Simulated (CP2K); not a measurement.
# GeHF3 (SMILES [F][GeH]([F])[F]) at revPBE-D3(BJ)/TZV2P-MOLOPT-PBE-GTH (core potential)

Aim: the energy change on altering one bond length of GeHF3 at revPBE-D3(BJ)/TZV2P-MOLOPT-PBE-GTH (core potential), from 2 runs. 

The calculation is run with CP2K 2026.2.

## Step 1: Starting point

GeHF3: 5 atoms, total charge 0, spin state singlet. As SMILES, `[F][GeH]([F])[F]`. The coordinates come from a PBE0-D4/def2-TZVP relaxation.

Bond lengths: F1–Ge2 1.707 Å, Ge2–F3 1.707 Å, Ge2–F4 1.707 Å, Ge2–H5 1.516 Å. Angles: F1–Ge2–F3 106.4°, F1–Ge2–F4 106.4°, F3–Ge2–F4 106.4°, F1–Ge2–H5 112.4°, F3–Ge2–H5 112.4°, F4–Ge2–H5 112.4°.

## Step 2: The energy at revPBE-D3(BJ)/TZV2P-MOLOPT-PBE-GTH (core potential)

Input file run.inp:

```
&GLOBAL
   PROJECT run
   RUN_TYPE ENERGY
   PRINT_LEVEL MEDIUM
&END GLOBAL

&FORCE_EVAL
   METHOD QUICKSTEP
   &DFT
      BASIS_SET_FILE_NAME BASIS_MOLOPT_UZH
      POTENTIAL_FILE_NAME POTENTIAL_UZH
      &QS
         METHOD GPW
         EPS_DEFAULT 1.0E-10
      &END QS
      &MGRID
         CUTOFF 400
         REL_CUTOFF 50
         NGRIDS 4
      &END MGRID
      # isolated system
      &POISSON
         PERIODIC NONE
         POISSON_SOLVER WAVELET
      &END POISSON
      # self-consistent field
      &SCF
         SCF_GUESS ATOMIC
         EPS_SCF 1.0E-06
         MAX_SCF 50
         &OT
            MINIMIZER DIIS
            PRECONDITIONER FULL_ALL
         &END OT
         &OUTER_SCF
            EPS_SCF 1.0E-06
            MAX_SCF 8
         &END OUTER_SCF
      &END SCF
      # exchange and correlation
      &XC
         &XC_FUNCTIONAL
            &PBE
               PARAMETRIZATION REVPBE
            &END PBE
         &END XC_FUNCTIONAL
         &VDW_POTENTIAL
            POTENTIAL_TYPE PAIR_POTENTIAL
            &PAIR_POTENTIAL
               TYPE DFTD3(BJ)
               PARAMETER_FILE_NAME dftd3.dat
               REFERENCE_FUNCTIONAL revPBE
               R_CUTOFF 15
            &END PAIR_POTENTIAL
         &END VDW_POTENTIAL
      &END XC
      # extra output
      &PRINT
         &MOMENTS
            PERIODIC F
            REFERENCE COM
            MAX_MOMENT 1
         &END MOMENTS
         &MO_CUBES
            NLUMO 1
            NHOMO -1
            WRITE_CUBE F
         &END MO_CUBES
         &HIRSHFELD OFF
         &END HIRSHFELD
      &END PRINT
   &END DFT
   &SUBSYS
      # box in angstrom
      &CELL
         ABC 12.7 12.7 12.7
         PERIODIC NONE
      &END CELL
      &COORD
         F     -0.249800    -0.734100     1.483000
         Ge     0.095600    -0.008700    -0.023300
         F     -0.673100     1.515700    -0.011300
         F     -0.708100    -0.944000    -1.204000
         H      1.585200     0.097300    -0.285700
      &END COORD
      &TOPOLOGY
         &CENTER_COORDINATES
         &END CENTER_COORDINATES
      &END TOPOLOGY
      &KIND F
         BASIS_SET TZV2P-MOLOPT-PBE-GTH-q7
         POTENTIAL GTH-PBE-q7
      &END KIND
      &KIND Ge
         BASIS_SET TZV2P-MOLOPT-PBE-GTH-q4
         POTENTIAL GTH-PBE-q4
      &END KIND
      &KIND H
         BASIS_SET TZV2P-MOLOPT-PBE-GTH-q1
         POTENTIAL GTH-PBE-q1
      &END KIND
   &END SUBSYS
&END FORCE_EVAL
```

Run with:

```bash
$ OMP_NUM_THREADS=1 cp2k.psmp -i run.inp > run.out 2>&1
```

What it wrote:

```text
CP2K| version string:                                       CP2K version 2026.2
[...]
 GLOBAL| Method name                                                        CP2K
[...]
 GLOBAL| Run type                                                         ENERGY
[...]
 DFT| Spin restricted Kohn-Sham (RKS) calculation                            RKS
 DFT| Multiplicity                                                             1
[...]
 DFT| Charge                                                                   0
[...]
 FUNCTIONAL| PBE:
[...]
 QS| Method:                                                                 GPW
[...]
 QS| Density cutoff [a.u.]:                                                200.0
[...]
 QS| Relative density cutoff [a.u.]:                                        25.0
[...]
                             - Atoms:                                          5
[...]
                             - Spherical basis functions:                    130
[...]
 Number of electrons:                                                         26
[...]
     1 OT DIIS     0.15E+00    9.4     0.22452207       -74.1532271761 -7.42E+01
[...]
     5 OT DIIS     0.15E+00    6.2     0.00000092       -77.4014130958 -3.82E-10
  *** SCF run converged in     5 steps ***
[...]
  Overlap energy of the core charge distribution:               0.00000168714457
  Self energy of the core charge distribution:               -202.81765002780239
  Core Hamiltonian energy:                                     56.89647414110220
  Hartree energy:                                              84.15867176778579
  Exchange-correlation energy:                                -15.63357289479233
  Dispersion energy:                                           -0.00533776925259
  Total energy:                                               -77.40141309581476
[...]
                     Mulliken Population Analysis
 #  Atom  Element  Kind  Atomic population                           Net charge
       1     F        1          7.447694                             -0.447694
       2     Ge       2          2.539811                              1.460189
       3     F        1          7.447627                             -0.447627
       4     F        1          7.447979                             -0.447979
       5     H        3          1.116890                             -0.116890
 # Total charge                             26.000000                 -0.000000
[...]
  Dipole moment [Debye]
    X=  0.2397234E+01 Y=  0.1683691E+00 Z= -0.4233664E+00  Total=      2.4401474
[...]
 WARNING : did not converge in ot_eigensolver
 number of iterations          299  exceeded maximum
 current gradient / target gradient   5.9299120817631340E-005  /    1.0000000000000001E-005
[...]
 HOMO - LUMO gap [eV] :    7.851623
 ENERGY| Total FORCE_EVAL ( QS ) energy [hartree]            -77.401413095814760
[...]
```

It took 6.5 min on 1 thread of Intel Xeon at 2.70GHz, shared host; peak memory 1.5 GiB.

## Step 3: The distorted shape at the same level

Input file mol.inp:

```
&GLOBAL
 PROJECT mol
 RUN_TYPE ENERGY
 PRINT_LEVEL MEDIUM
&END

&FORCE_EVAL
 METHOD Quickstep
 &DFT
  BASIS_SET_FILE_NAME BASIS_MOLOPT_UZH
  POTENTIAL_FILE_NAME POTENTIAL_UZH
  CHARGE 0
  MULTIPLICITY 1
  &QS
   METHOD GPW
   EPS_DEFAULT 1.0E-10
  &END
  &MGRID
   CUTOFF 400
   REL_CUTOFF 50
   NGRIDS 4
  &END
  &POISSON
   PERIODIC NONE
   POISSON_SOLVER WAVELET
  &END
  &SCF
   SCF_GUESS ATOMIC
   EPS_SCF 1.0E-06
   MAX_SCF 80
   ADDED_MOS 3
   &DIAGONALIZATION
    ALGORITHM STANDARD
   &END
   &MIXING
    METHOD BROYDEN_MIXING
    ALPHA 0.3
    NBUFFER 8
   &END
  &END
  &XC
   &XC_FUNCTIONAL
    &PBE
     PARAMETRIZATION REVPBE
    &END
   &END
   &VDW_POTENTIAL
    POTENTIAL_TYPE PAIR_POTENTIAL
    &PAIR_POTENTIAL
     TYPE DFTD3(BJ)
     PARAMETER_FILE_NAME dftd3.dat
     REFERENCE_FUNCTIONAL revPBE
     R_CUTOFF 15
    &END
   &END
  &END
  &PRINT
   &MOMENTS
    PERIODIC F
    REFERENCE COM
    MAX_MOMENT 1
   &END
   &MO ON
    ENERGIES T
    OCCUPATION_NUMBERS T
    NDIGITS 6
    &EACH
     QS_SCF 0
    &END
    ADD_LAST NUMERIC
   &END
   &HIRSHFELD OFF
   &END
  &END
 &END
 &SUBSYS
  &CELL
   ABC [angstrom] 13.4 13.4 13.4
   PERIODIC NONE
  &END
  &COORD
   F     -0.422508    -1.096816     2.236183
   Ge     0.095600    -0.008700    -0.023300
   F     -0.673100     1.515700    -0.011300
   F     -0.708100    -0.944000    -1.204000
   H      1.585200     0.097300    -0.285700
  &END
  &TOPOLOGY
   &CENTER_COORDINATES
   &END
  &END
  &KIND F
   BASIS_SET TZV2P-MOLOPT-PBE-GTH-q7
   POTENTIAL GTH-PBE-q7
  &END
  &KIND Ge
   BASIS_SET TZV2P-MOLOPT-PBE-GTH-q4
   POTENTIAL GTH-PBE-q4
  &END
  &KIND H
   BASIS_SET TZV2P-MOLOPT-PBE-GTH-q1
   POTENTIAL GTH-PBE-q1
  &END
 &END
&END
```

Run with:

```bash
$ OMP_NUM_THREADS=1 cp2k.psmp -i mol.inp > mol.out 2>&1
```

What it wrote:

```text
CP2K| version string:                                       CP2K version 2026.2
[...]
 GLOBAL| Method name                                                        CP2K
[...]
 GLOBAL| Run type                                                         ENERGY
[...]
 DFT| Spin restricted Kohn-Sham (RKS) calculation                            RKS
 DFT| Multiplicity                                                             1
[...]
 DFT| Charge                                                                   0
[...]
 FUNCTIONAL| PBE:
[...]
 QS| Method:                                                                 GPW
[...]
 QS| Density cutoff [a.u.]:                                                200.0
[...]
 QS| Relative density cutoff [a.u.]:                                        25.0
[...]
                             - Atoms:                                          5
[...]
                             - Spherical basis functions:                    130
[...]
 Number of electrons:                                                         26
[...]
     1 NoMix/Diag. 0.30E+00    7.5     1.26109599       -77.0323538979 -7.70E+01
[...]
    27 Broy./Diag. 0.30E+00    7.8     0.00000091       -77.3039720128  5.44E-08
  *** SCF run converged in    27 steps ***
[...]
  Overlap energy of the core charge distribution:               0.00000143532530
  Self energy of the core charge distribution:               -202.81765002780239
  Core Hamiltonian energy:                                     56.47633218279657
  Hartree energy:                                              84.52462950990031
  Exchange-correlation energy:                                -15.48195331606781
  Dispersion energy:                                           -0.00533179698825
  Total energy:                                               -77.30397201283627
[...]
                     Mulliken Population Analysis
 #  Atom  Element  Kind  Atomic population                           Net charge
       1     F        1          7.517441                             -0.517441
       2     Ge       2          2.553187                              1.446813
       3     F        1          7.421468                             -0.421468
       4     F        1          7.422453                             -0.422453
       5     H        3          1.085451                             -0.085451
 # Total charge                             26.000000                  0.000000
[...]
  Dipole moment [Debye]
    X=  0.2994421E+01 Y=  0.1568963E+01 Z= -0.3323780E+01  Total=      4.7408556
 ENERGY| Total FORCE_EVAL ( QS ) energy [hartree]            -77.303972012836269
[...]
```

It took 3.8 min on 1 thread of Intel Xeon at 2.70GHz, shared host; peak memory 2.8 GiB.

## Step 4: Summary of results

Level: revPBE-D3(BJ)/TZV2P-MOLOPT-PBE-GTH (core potential).

| quantity | value |
| --- | --- |
| first shape: total energy | -77.40141 Eh |
| first shape: dipole moment | 2.44 D |
| first shape: HOMO energy | -9.62 eV |
| first shape: LUMO energy | -1.76 eV |
| first shape: HOMO–LUMO gap | 7.85 eV |
| first shape: dispersion energy | -14.01 kJ/mol |
| distorted shape: total energy | -77.30397 Eh |
| distorted shape: dipole moment | 4.74 D |
| distorted shape: HOMO energy | -7.30 eV |
| distorted shape: LUMO energy | -5.19 eV |
| distorted shape: HOMO–LUMO gap | 2.11 eV |
| distorted shape: dispersion energy | -14.00 kJ/mol |
| energy change with the F1–Ge2 bond stretched from 1.707 to 2.561 Å | 2.652 eV |

What this shows: With the F1–Ge2 bond stretched from 1.707 to 2.561 Å the energy rises by 2.65 eV (256 kJ/mol). The first shape isn't relaxed at this level, so the change isn't measured from a minimum. A restricted reference can't describe the breaking bond well at this length.
